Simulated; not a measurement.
# YbSe4: from a guess to a relaxed structure, part 2 of 3

The task: take a trial cell of YbSe4 to zero force and stress.

DFT PBE, scalar-relativistic, plane waves, PAW. The steps go on from the part before.

**3. Rough relaxation on the coarse mesh**

input.yaml reads:

```yaml
crystal:
  lattice:
    - [0.0, 5.09307664, 5.09307664]
    - [5.09307664, 0.0, 5.09307664]
    - [5.09307664, 5.09307664, 0.0]
  atoms:
    - { symbol: Yb, position: [0.0, 0.0, 0.0], spin: 1.0 }
    - { symbol: Yb, position: [0.5, 0.5, 0.5], spin: 1.0 }
    - { symbol: Se, position: [0.65617444, 0.65617444, 0.65617444] }
    - { symbol: Se, position: [0.65617444, 0.65617444, 0.03147667] }
    - { symbol: Se, position: [0.65617444, 0.03147667, 0.65617444] }
    - { symbol: Se, position: [0.03147667, 0.65617444, 0.65617444] }
    - { symbol: Se, position: [0.34382556, 0.34382556, 0.96852333] }
    - { symbol: Se, position: [0.34382556, 0.34382556, 0.34382556] }
    - { symbol: Se, position: [0.34382556, 0.96852333, 0.34382556] }
    - { symbol: Se, position: [0.96852333, 0.34382556, 0.34382556] }
basis:
  ecutwfc: 420
kpoints:
  mp_grid: { grid: [4, 4, 4] }
hamiltonian:
  xc: pbe
scf:
  occupations: { method: gaussian, width: 0.1 }
  lower_state_search: "off"
output:
  forces: true
  stress: true
  eigenvalues: true
  populations: true
magnetization:
  spin_polarized: true
relax:
  adjacent_minimum: "off"
  f_tol: 0.04
  max_steps: 70
  cell: { stress_tol: 0.4 }
```

The run is started by

```sh
$ dft run input.yaml --threads 1 --pin off --max-ram 2560MiB --backend cpu --events-out ev --progress --plain --runs-dir out
```

What it wrote:

```text
Warning: RAYON_NUM_THREADS=1 ignored (pool sized by the plan → 1); use --threads N
Yb: projections on atomic orbitals take those of the free atom [Kr 4d10] 4f14 5s2 5p6 5d0 6s2, of charge +0.00 (hamiltonian.pseudopotentials.projection_atoms); the dataset's partial waves leave at most 1.5e-4 of an orbital's norm unspanned inside its sphere
Engine: dft, x86_64-unknown-linux-gnu
Pseudopotentials: kind: paw
Pseudopotential: Yb, paw, valence charge 24, recommended cutoff 420 eV (normal), Yb.paw
Pseudopotential: Se, paw, valence charge 16, recommended cutoff 420 eV (normal), Se.paw
Functional definition: PBE
  parameter kappa = 0.804
  parameter beta = 0.06672455060314922
  exchange = pbe_x(kappa = kappa, mu = beta*pi^2/3)
  correlation = pbe_c(beta = beta)
Crystal: 10 atoms, lattice volume = 264.223 Å³
Basis set: ecut = 420 eV, 5065 PW (Γ), exchange–correlation on 100×100×100 points (8 copies of the dense FFT grid, shifted against one another)
Bands: 107, of which v1, the nominal top of the filled ones, is band 88 counted from 1 (87 counted from 0)
Symmetry: 48 space group operations
Space group: Fm-3m (ITA 225), of the structure as read, at distance tolerance 6.4e-5 Å
Magnetic group: BNS 225.116 (UNI 1618), of the structure as read, at distance tolerance 6.4e-5 Å
k-points: 8 of 64
Non-local potential: Yb, projectors of the file, l = 0: 3, l = 1: 2, l = 2: 2, l = 3: 3
Non-local potential: Se, projectors of the file, l = 0: 2, l = 1: 2, l = 2: 3, l = 3: 1
PAW form: soft (Blöchl's): semilocal exchange-correlation on the pseudo side does not see the compensation charge
PAW one-centre angular grid: Yb, 590 points (default); XC on 64 Gauss nodes
PAW one-centre angular grid: Se, 590 points (default); XC on 64 Gauss nodes
Initial density: superposition of atomic densities (chi_scale 0.1, normalization cell)
Starting moments: Σ|m| = 2 μB on 2 of 10 sites
Initial wavefunctions: pseudopotential atomic-orbital guess
Functional: x = pbe(κ = 0.804, μ = 0.2195149727645171), c = pbe(β = 0.06672455060314922)
iter 1 solved again at ethr=2.56e-3 eV; its pass at ethr=3.10e-3 eV (dr2=4.51e0 eV) is discarded
SCF iter   1: F=—  HF=-71342.789440 eV  |F-HF|=—  |Δ(HF+E_count)|=         —  Δρ=3.25e-2 (↑2.46e-2 ↓3.25e-2)  dr2=4.54e0  dr2_m=1.54e0  M=0.267 μB ∫|m|=0.298 μB  β_m=0.30  ethr=2.56e-3  ⟨swp⟩=1.7  Hψ=7770  notcnv=0
preconditioner: auto → Kerker (q_TF=auto, 2.550 Å⁻¹)  [metal: Δε(μ)=0.033 eV  Ē_g=7.514 eV  σ=0.100 eV  W_gap=0.18  n_scr=64 (ndim 8)  ℏωp=20.4 eV  f_vac=0.010  D(μ)=8.18/eV (n_scr^D=58)]
spin=Collinear: Kerker preconditioning applied to the charge; magnetization (m = ρ↑ − ρ↓) channel mixes plain (no charge-response kernel on spin).
SCF iter   2: F=—  HF=-71345.644146 eV  |F-HF|=—  |Δ(HF+E_count)|=    2.85e0  Δρ=3.52e-1 (↑2.43e-2 ↓3.52e-1)  dr2=4.67e2  dr2_m=6.97e1  M=6.198 μB ∫|m|=6.241 μB  β_m=0.30  ethr=2.56e-3  ⟨swp⟩=3.8  Hψ=2376  notcnv=0  defer=6
SCF iter   3: F=—  HF=-71342.104264 eV  |F-HF|=—  |Δ(HF+E_count)|=    3.54e0  Δρ=7.94e-2 (↑5.17e-2 ↓7.94e-2)  dr2=4.86e0  dr2_m=1.02e1  M=0.097 μB ∫|m|=0.187 μB  β_m=0.30  ethr=2.56e-3  ⟨swp⟩=2.8  Hψ=3279  notcnv=0  defer=69
SCF iter   4: F=—  HF=-71343.720721 eV  |F-HF|=—  |Δ(HF+E_count)|=    1.62e0  Δρ=2.36e-1 (↑4.23e-2 ↓2.36e-1)  dr2=2.71e2  dr2_m=2.36e1  M=4.869 μB ∫|m|=4.902 μB  β_m=0.30  ethr=2.56e-3  ⟨swp⟩=3.7  Hψ=2762  notcnv=0  defer=150
SCF iter   5: F=—  HF=-71341.718048 eV  |F-HF|=—  |Δ(HF+E_count)|=    2.00e0  Δρ=1.09e-1 (↑6.52e-2 ↓1.09e-1)  dr2=3.10e1  dr2_m=1.36e1  M=0.546 μB ∫|m|=0.843 μB  β_m=0.30  ethr=2.56e-3  ⟨swp⟩=3.7  Hψ=3326  notcnv=0  defer=104
SCF iter   6: F=—  HF=-71341.908956 eV  |F-HF|=—  |Δ(HF+E_count)|=   1.91e-1  Δρ=7.21e-2 (↑3.37e-2 ↓7.21e-2)  dr2=3.73e0  dr2_m=6.68e0  M=0.064 μB ∫|m|=0.198 μB  β_m=0.30  ethr=2.56e-3  ⟨swp⟩=2.2  Hψ=2291  notcnv=0  defer=112
SCF iter   7: F=—  HF=-71341.873071 eV  |F-HF|=—  |Δ(HF+E_count)|=   3.59e-2  Δρ=5.15e-2 (↑2.39e-2 ↓5.15e-2)  dr2=2.70e0  dr2_m=3.25e0  M=0.069 μB ∫|m|=0.264 μB  β_m=0.30  ethr=2.12e-3  ⟨swp⟩=2.2  Hψ=2641  notcnv=0  defer=155
SCF iter   8: F=—  HF=-71342.269724 eV  |F-HF|=—  |Δ(HF+E_count)|=   3.97e-1  Δρ=3.85e-2 (↑1.63e-2 ↓3.85e-2)  dr2=3.07e0  dr2_m=1.62e0  M=0.052 μB ∫|m|=0.251 μB  β_m=0.30  ethr=1.53e-3  ⟨swp⟩=2.0  Hψ=2077  notcnv=0  defer=176
SCF iter   9: F=—  HF=-71342.324374 eV  |F-HF|=—  |Δ(HF+E_count)|=   5.46e-2  Δρ=3.21e-2 (↑5.35e-3 ↓3.21e-2)  dr2=2.25e0  dr2_m=8.27e-1  M=0.035 μB ∫|m|=0.136 μB  β_m=0.30  ethr=1.53e-3  ⟨swp⟩=2.0  Hψ=2260  notcnv=0  defer=174
Mixer restart at iter 9: flushing history
spin-set hold released at iteration 9 (site moments contracting): the magnetisation degrees of freedom join the quasi-Newton model from the next iteration; the mixer history was flushed
SCF iter  10: F=—  HF=-71341.860731 eV  |F-HF|=—  |Δ(HF+E_count)|=   4.64e-1  Δρ=1.85e-2 (↑9.78e-3 ↓1.85e-2)  dr2=8.85e-1  dr2_m=4.11e-1  M=0.035 μB ∫|m|=0.138 μB  β_m=0.43  ethr=1.28e-3  ⟨swp⟩=3.0  Hψ=3522  notcnv=0  defer=179
SCF iter  11: F=—  HF=-71342.109126 eV  |F-HF|=—  |Δ(HF+E_count)|=   2.48e-1  Δρ=2.12e-2 (↑1.23e-2 ↓2.12e-2)  dr2=2.68e0  dr2_m=1.35e-1  M=0.001 μB ∫|m|=0.045 μB  β_m=0.42  ethr=5.03e-4  ⟨swp⟩=2.8  Hψ=3640  notcnv=0  defer=183
SCF iter  12: F=—  HF=-71342.496040 eV  |F-HF|=—  |Δ(HF+E_count)|=   3.87e-1  Δρ=7.84e-2 (↑6.02e-2 ↓7.84e-2)  dr2=5.54e1  dr2_m=2.15e-1  M=0.318 μB ∫|m|=0.415 μB  β_m=0.21  ethr=5.03e-4  ⟨swp⟩=6.2  Hψ=3931  notcnv=0  defer=188  recentre
SCF iter  13: F=—  HF=-71341.858230 eV  |F-HF|=—  |Δ(HF+E_count)|=   6.38e-1  Δρ=1.55e-2 (↑1.14e-2 ↓1.55e-2)  dr2=1.96e0  dr2_m=1.35e-2  M=-0.001 μB ∫|m|=0.027 μB  β_m=0.63  ethr=5.03e-4  ⟨swp⟩=3.1  Hψ=3965  notcnv=0  defer=155
SCF iter  14: F=—  HF=-71341.666978 eV  |F-HF|=—  |Δ(HF+E_count)|=   1.91e-1  Δρ=9.89e-3 (↑6.97e-3 ↓9.89e-3)  dr2=8.13e-1  dr2_m=5.26e-3  M=0.002 μB ∫|m|=0.020 μB  β_m=0.81  ethr=5.03e-4  ⟨swp⟩=2.1  Hψ=2516  notcnv=0  defer=188
SCF iter  15: F=—  HF=-71341.640556 eV  |F-HF|=—  |Δ(HF+E_count)|=   2.64e-2  Δρ=6.45e-3 (↑4.90e-3 ↓6.45e-3)  dr2=3.96e-1  dr2_m=1.60e-3  M=0.004 μB ∫|m|=0.010 μB  β_m=0.85  ethr=4.62e-4  ⟨swp⟩=1.1  Hψ=1518  notcnv=0  defer=188
SCF iter  16: F=—  HF=-71341.620689 eV  |F-HF|=—  |Δ(HF+E_count)|=   1.99e-2  Δρ=3.95e-3 (↑2.46e-3 ↓3.95e-3)  dr2=1.20e-1  dr2_m=1.48e-3  M=0.004 μB ∫|m|=0.014 μB  β_m=0.63  ethr=2.25e-4  ⟨swp⟩=1.4  Hψ=2086  notcnv=0  defer=195
SCF iter  17: F=—  HF=-71341.619817 eV  |F-HF|=—  |Δ(HF+E_count)|=   8.72e-4  Δρ=3.96e-3 (↑2.64e-3 ↓3.96e-3)  dr2=1.32e-1  dr2_m=1.07e-3  M=0.003 μB ∫|m|=0.011 μB  β_m=0.50  ethr=6.81e-5  ⟨swp⟩=2.0  Hψ=2029  notcnv=0  defer=195
SCF iter  18: F=—  HF=-71341.613052 eV  |F-HF|=—  |Δ(HF+E_count)|=   6.76e-3  Δρ=1.66e-3 (↑9.52e-4 ↓1.66e-3)  dr2=2.16e-2  dr2_m=3.33e-4  M=0.002 μB ∫|m|=0.009 μB  β_m=0.41  ethr=6.81e-5  ⟨swp⟩=1.2  Hψ=1537  notcnv=0  defer=195
SCF iter  19: F=—  HF=-71341.611535 eV  |F-HF|=—  |Δ(HF+E_count)|=   1.52e-3  Δρ=2.27e-4 (↑1.04e-4 ↓2.27e-4)  dr2=2.91e-4  dr2_m=1.44e-5  M=0.001 μB ∫|m|=0.003 μB  β_m=0.70  ethr=1.23e-5  ⟨swp⟩=2.0  Hψ=2507  notcnv=0  defer=196
SCF iter  20: F=—  HF=-71341.611659 eV  |F-HF|=—  |Δ(HF+E_count)|=   1.23e-4  Δρ=4.39e-4 (↑4.39e-4 ↓3.58e-4)  dr2=1.83e-3  dr2_m=4.23e-6  M=0.000 μB ∫|m|=0.002 μB  β_m=0.70  ethr=1.65e-7  ⟨swp⟩=2.8  Hψ=3035  notcnv=0  defer=196
SCF iter  21: F=—  HF=-71341.611749 eV  |F-HF|=—  |Δ(HF+E_count)|=   9.00e-5  Δρ=5.52e-4 (↑5.13e-4 ↓5.52e-4)  dr2=3.13e-3  dr2_m=1.11e-6  M=0.000 μB ∫|m|=0.001 μB  β_m=0.47  ethr=1.65e-7  ⟨swp⟩=3.0  Hψ=2990  notcnv=0  defer=196
SCF iter  22: F=—  HF=-71341.611579 eV  |F-HF|=—  |Δ(HF+E_count)|=   1.70e-4  Δρ=1.89e-4 (↑1.73e-4 ↓1.89e-4)  dr2=3.50e-4  dr2_m=2.06e-7  M=0.000 μB ∫|m|=0.000 μB  β_m=0.74  ethr=1.65e-7  ⟨swp⟩=2.1  Hψ=2212  notcnv=0  defer=196
SCF iter  23: F=—  HF=-71341.611565 eV  |F-HF|=—  |Δ(HF+E_count)|=   1.41e-5  Δρ=6.38e-5 (↑6.16e-5 ↓6.38e-5)  dr2=4.22e-5  dr2_m=4.29e-9  M=0.000 μB ∫|m|=0.000 μB  β_m=0.70  ethr=1.65e-7  ⟨swp⟩=1.2  Hψ=1520  notcnv=0  defer=196
SCF iter  24: F=—  HF=-71341.611453 eV  |F-HF|=—  |Δ(HF+E_count)|=   1.11e-4  Δρ=7.43e-6 (↑7.43e-6 ↓5.89e-6)  dr2=5.00e-7  dr2_m=6.46e-9  M=-0.000 μB ∫|m|=0.000 μB  β_m=0.67  ethr=2.40e-8  ⟨swp⟩=1.4  Hψ=1672  notcnv=0  defer=196
SCF iter  25: F=—  HF=-71341.611454 eV  |F-HF|=—  |Δ(HF+E_count)|=   7.96e-8  Δρ=1.12e-5 (↑9.64e-6 ↓1.12e-5)  dr2=1.35e-6  dr2_m=1.70e-9  M=-0.000 μB ∫|m|=0.000 μB  β_m=0.60  ethr=2.84e-10  ⟨swp⟩=3.0  Hψ=4190  notcnv=0  defer=196
SCF iter  26: F=—  HF=-71341.611454 eV  |F-HF|=—  |Δ(HF+E_count)|=   2.82e-9  Δρ=5.71e-6 (↑5.71e-6 ↓5.64e-6)  dr2=4.40e-7  dr2_m=1.48e-11  M=-0.000 μB ∫|m|=0.000 μB  β_m=0.56  ethr=2.84e-10  ⟨swp⟩=2.0  Hψ=2908  notcnv=0  defer=196
iter 27 did not close the SCF: its close was put off for a magnetic moment that had not settled (scf_convergence_deferred on its scf_iter line)
SCF iter  27: F=-71341.611453 eV  HF=-71341.611454 eV  |F-HF|=4.84e-8  |Δ(HF+E_count)|=   5.69e-9  Δρ=2.20e-6 (↑1.17e-6 ↓2.20e-6)  dr2=4.13e-8  dr2_m=1.09e-9  M=0.000 μB ∫|m|=0.000 μB  β_m=0.58  ethr=5.68e-11  ⟨swp⟩=11.1  Hψ=9797  notcnv=0
iter 28 did not close the SCF: its close was put off for a magnetic moment that had not settled (scf_convergence_deferred on its scf_iter line)
SCF iter  28: F=-71341.611453 eV  HF=-71341.611454 eV  |F-HF|=2.14e-8  |Δ(HF+E_count)|=   1.16e-8  Δρ=1.30e-6 (↑1.30e-6 ↓7.74e-7)  dr2=2.02e-8  dr2_m=2.13e-10  M=0.000 μB ∫|m|=0.000 μB  β_m=0.60  ethr=2.35e-11  ⟨swp⟩=2.6  Hψ=5071  notcnv=0
SCF iter  29: F=-71341.611454 eV  HF=-71341.611454 eV  |F-HF|=7.25e-9  |Δ(HF+E_count)|=   1.34e-9  Δρ=6.38e-7 (↑6.38e-7 ↓4.69e-7)  dr2=7.06e-9  dr2_m=2.38e-11  M=0.000 μB ∫|m|=0.000 μB  ethr=1.15e-11  ⟨swp⟩=2.0  Hψ=6032  notcnv=0
WARN: the starting moments were not kept: the SCF closed with an absolute magnetisation of 3.6e-6 μB, where they sum to 2 μB in size (2 sites). That is at most 0.1 of that sum. Measured as dr2_m measures the in/out step, that magnetisation stands 9.7e-12 eV from none, at or under the dr2_threshold of 1.0e-7 eV: it is no larger than a step whose dr2_m would equal this threshold. The system may hold no moment; this SCF shows only that its start led to no more than that. To try another start: raise the starting moments (crystal.atoms[].spin, magnetization.per_species, magnetization.initial_magnetization, or on a non-collinear deck that types none of these the spinor_matrix: blocks that start its atoms; where the total moment is fixed, keep their sum and leave initial_magnetization as it is; typed ones take the place of any that the run laid by itself, positive ones on a crystal's lanthanoids without a Hubbard term where scf.initial_density.shell_occupations: [] is typed) or, if the notice of its spin-set hold's release reads "site moments contracting" or "site moments show no strong build", lengthen the hold (scf.mixing.spin_hold: { on: { confirm: 4 } }). Each may lead to a state that holds a moment. A second SCF, from the converged charge density, with the starting moments and any scf.initial_density.shell_occupations laid on it anew, would have followed, and was not run: the deck does not ask for one (magnetization.retry_lost_moments is false, the default). To let it run, set magnetization.retry_lost_moments: true and run the deck again, where that key's refused combinations let it; where memory then withholds it, that run's warning says so.
SCF 1 converged in 29 iterations: F = -71341.611454 eV  dr2 = 7.06e-9
relax step   1: F+E_penalty+E_count = -71341.61145351 eV  Δ(F+E_penalty+E_count) = +0.000e0 eV  max|allowed force component| = 5.372e-1 eV/Å  Δτ_max = 0.0000 Å  P = +4.364 GPa  Ω = 264.223 Å³  (29 SCF iters, dr2 threshold 1.00e-7 eV, accepted)
[... 25 lines left out ...]
relax step   2: F+E_penalty+E_count = -71342.04491348 eV  Δ(F+E_penalty+E_count) = -4.335e-1 eV  max|allowed force component| = 5.497e-2 eV/Å  Δτ_max = 0.0606 Å  P = -0.434 GPa  Ω = 289.240 Å³  energy of the carried Pulay correction = -3.501e-3 eV  (14 SCF iters, dr2 threshold 1.00e-6 eV, accepted)
[... 18 lines left out ...]
relax step   3: F+E_penalty+E_count = -71342.05229482 eV  Δ(F+E_penalty+E_count) = -7.381e-3 eV  max|allowed force component| = 1.762e-2 eV/Å  Δτ_max = 0.0058 Å  P = -0.090 GPa  Ω = 286.783 Å³  energy of the carried Pulay correction = -3.179e-3 eV  (11 SCF iters, dr2 threshold 4.71e-7 eV, accepted)
[... 19 lines left out ...]
relax step   4: F+E_penalty+E_count = -71342.05550898 eV  Δ(F+E_penalty+E_count) = -3.214e-3 eV  max|allowed force component| = 1.772e-2 eV/Å  Δτ_max = 0.0000 Å  P = -0.089 GPa  Ω = 286.783 Å³  stress off target by 8.86e-2 GPa  SCF on the basis re-selected at this cell (its energy is not comparable with the rows above)  (13 SCF iters)
basis re-selected at this cell: Δ(F+E_penalty+E_count) = -3.214e-3 eV, ΔP = +0.001 GPa vs the last step (what re-selecting the basis moved, of the pressure what is left beyond the Pulay correction that the steps carried, after the strain that the cell walked since its last selection, with what the two solves' SCF thresholds leave and, on support functions, any second-order correction that the steps lacked; it is no measure of the basis error at this ecutwfc). This SCF's stress stands 8.86e-2 GPa from its target on what of the cell is left free (relax.cell.stress_tol is 4.00e-1 GPa) and its largest allowed force component is 1.77e-2 eV/Å (relax.f_tol is 4.00e-2 eV/Å): within both
SCF converged after 13 iterations
Magnetization: -0.0000 μB (88.0000 up, 88.0000 down)
Absolute magnetization: 0.0000 μB (∫|ρ↑−ρ↓|, with the PAW one-centre terms)
Spin contamination: 0.0000 ħ² per cell (⟨S²⟩ above its minimum at these occupations)
Per-site moments (μB) at R_I (Å): [(7.817825015174661e-9, 1.7657972624862521), (9.45672267145355e-9, 1.1448297394944105), (-3.8824703963294e-9, 1.1448297394944105), (-3.882470252887375e-9, 1.1448297394944105), (-3.882470715995434e-9, 1.1448297394944105), (-3.882470367717428e-9, 1.1448297394944105), (-3.882470237005872e-9, 1.1448297394944111), (-3.8824699451804244e-9, 1.1448297394944107), (-3.88247067442784e-9, 1.144829739494411), (-3.8824703518617485e-9, 1.144829739494411)]
Free energy (F): -71342.055509 eV
Harris-Foulkes:  -71342.055509 eV  (|F-HF|=9.47e-9)
Internal energy: -71342.021080 eV  (E = F + TS)
E sigma→0 (E₀):  -71342.038294 eV
Entropy (-TS):   -0.034429 eV (-3.443 meV/atom)
Fermi energy:    8.157164 eV
--- Per-component energies (eV) ---
  E_band       = -3226.611846
  E_kinetic    = 1644.609502
  E_local      = -34264.208141  (includes V_loc(G=0)·N_el)
  E_nonlocal   = -3657.199130
  E_hartree    = 16129.253270
  E_xc         = -1154.509736
  E_vxc        = -1184.327718  (∫ρ·V_xc dr)
  E_paw        = -30002.496871  (= ΣΔE_a)
  E_vpaw       = 1976.007717  (= ΣTr[D̂ρ^β])
  E_aug_tail   = -0.004810  (compensation charges beyond the density's cutoff)
  E_ewald      = -20037.465164
  E_smearing   = -0.034429  (= −TS)
  E_closure    = 0.000000  (closes the sum)
  Σ components = -71342.055509   (vs F -71342.055509, Δ=0.00e0)
--- Forces (eV/Å), atoms counted from 1 ---
  atom   1  Yb    -0.00000000     0.00000000    -0.00000000
  atom   2  Yb     0.00000000     0.00000000    -0.00000000
  atom   3  Se     0.01772301     0.01772301     0.01772301
  atom   4  Se    -0.01772301    -0.01772301     0.01772301
  atom   5  Se    -0.01772301     0.01772301    -0.01772301
  atom   6  Se     0.01772301    -0.01772301    -0.01772301
  atom   7  Se     0.01772301     0.01772301    -0.01772301
  atom   8  Se    -0.01772301    -0.01772301    -0.01772301
  atom   9  Se     0.01772301    -0.01772301     0.01772301
  atom  10  Se    -0.01772301     0.01772301     0.01772301
  max |Σ_I F_I| component: 2.43e-17 eV/Å
--- Stress (GPa, compression-positive) ---
       -0.088634      -0.000000      -0.000000
        0.000000      -0.088634       0.000000
       -0.000000       0.000000      -0.088634
  P = ⅓ Tr σ = -0.0886 GPa (-0.886 kbar)
--- Band table (eV; the first three rows and the last of 16) ---
  k-point 0 ↑: bands = ["-44.3107", "-43.1847", "-39.8733", "-39.8728", "-39.8659", "-39.8659", "-39.8659", "-39.8652", "-39.8652", "-39.8652", "-39.8564", "-39.8564", "-39.8533", "-39.8533", "-39.8532", "-39.8532", "-39.8532", "-39.8524", "-39.8524", "-39.8524", "-39.8464", "-39.8464", "-39.8464", "-39.8433", "-39.8433", "-39.8433", "-39.8228", "-39.8228", "-39.8226", "-39.8226", "-39.8226", "-39.8225", "-39.8225", "-39.8225", "-39.8203", "-39.8203", "-39.8203", "-39.8203", "-39.8203", "-39.8192", "-39.8192", "-39.8192", "-16.7949", "-16.7949", "-16.7949", "-15.5360", "-15.5360", "-15.5360", "-6.6117", "-5.4926", "-4.1819", "-4.1819", "-4.1819", "-4.0757", "-4.0757", "-4.0757", "1.6305", "3.7587", "3.7587", "4.0539", "4.0539", "4.0539", "4.8270", "5.2774", "5.2774", "5.2774", "6.5454", "6.5454", "6.5454", "6.8961", "6.8961", "6.8961", "7.3534", "7.3534", "7.3534", "7.4568", "7.4568", "7.5321", "7.5321", "7.5321", "7.5467", "7.5473", "7.5473", "7.5473", "7.5489", "7.5965", "7.5965", "7.5965", "7.8567", "8.7080", "8.7080", "8.7080", "9.2191", "9.2191", "9.2191", "11.0415", "11.0415", "11.2907", "11.2907", "11.2907", "11.6933", "11.6933", "12.8303", "12.8303", "12.8303", "12.9945", "15.2529"]
[... 3 lines left out ...]
--- Relaxed structure (3 steps of the walk, 3 accepted, 1 SCFs on fresh bases) ---
  F+E_penalty+E_count = -71342.05550898 eV   max|allowed force component| = 1.772e-2 eV/Å   (the final SCF, on the basis selected at the relaxed cell)
  cell:  # Å, volume = 286.7826 Å³
    - [-5.907446950638324e-34, 5.234087156493131, 5.234087156493131]
    - [5.234087156493131, 1.796118641595695e-33, 5.234087156493131]
    - [5.234087156493131, 5.234087156493131, -1.4012273090462871e-34]
  atoms:
    - { symbol: Yb, position: [-2.0436254137854246e-19, -6.812084712617992e-20, -7.663595301695248e-20] }
    - { symbol: Yb, position: [0.5, 0.5, 0.5] }
    - { symbol: Se, position: [0.6530683415039211, 0.6530683415039211, 0.6530683415039211] }
    - { symbol: Se, position: [0.6530683415039211, 0.6530683415039211, 0.04079497548823652] }
    - { symbol: Se, position: [0.6530683415039211, 0.04079497548823652, 0.6530683415039211] }
    - { symbol: Se, position: [0.04079497548823652, 0.6530683415039211, 0.6530683415039211] }
    - { symbol: Se, position: [0.3469316584960788, 0.3469316584960788, 0.9592050245117636] }
    - { symbol: Se, position: [0.3469316584960788, 0.3469316584960788, 0.3469316584960788] }
    - { symbol: Se, position: [0.3469316584960788, 0.9592050245117636, 0.34693165849607877] }
    - { symbol: Se, position: [0.9592050245117636, 0.3469316584960788, 0.34693165849607877] }
--- Löwdin populations: 10 sites ---
  site symbol       q [e]    m [muB]
     0     Yb     23.2640     0.0000
     1     Yb     24.5486     0.0000
     2     Se     15.9768    -0.0000
     3     Se     15.9768    -0.0000
     4     Se     15.9768    -0.0000
     5     Se     15.9768    -0.0000
     6     Se     15.9768    -0.0000
     7     Se     15.9768    -0.0000
     8     Se     15.9768    -0.0000
     9     Se     15.9768    -0.0000
  spilling = 0.002118 (of n_electrons = 176.000000)
```

Wall time 3.4 min (1 thread of Intel Xeon 6975P-C (Granite Rapids), shared host); peak memory 0.95 GiB.

Step by step:

```csv
step,E - E(step 1) (eV/cell),largest force component (eV/Å),pressure (GPa),volume (Å³)
1,0.0000,0.5373,4.36,264.22
2,-0.4335,0.0550,-0.43,289.24
3,-0.4408,0.0176,-0.09,286.78
4,-0.4441,0.0177,-0.09,286.78
```

Step 1 is the start. Step 4 repeats the geometry before it on a plane-wave basis chosen anew for that cell, so its energy need not be comparable with the rows above.

Lengths and angles in the start's conventional setting:

|  | before | after | change |
| --- | --- | --- | --- |
| a (Å) | 10.186 | 10.468 | +2.8 % |
| b (Å) | 10.186 | 10.468 | +2.8 % |
| c (Å) | 10.186 | 10.468 | +2.8 % |
| volume (Å³/atom) | 26.42 | 28.68 | +8.5 % |
| shortest distance (Å) | 2.703 | 2.775 | +2.7 % |
| space group (0.01 Å) | Fm-3m | Fm-3m | same |

Forces and stress were held to the start's 48 operations: a distortion of lower symmetry was not tested.

Per atom:

```tsv
atom	Löwdin electrons
Yb1	23.26
Yb2	24.55
Se3	15.98
Se4	15.98
Se5	15.98
Se6	15.98
Se7	15.98
Se8	15.98
Se9	15.98
Se10	15.98
```

The Löwdin counts miss 0.37 of the 176 electrons, which the atomic orbitals do not span, so they are no charges.

(Continued in part 3 of 3.)
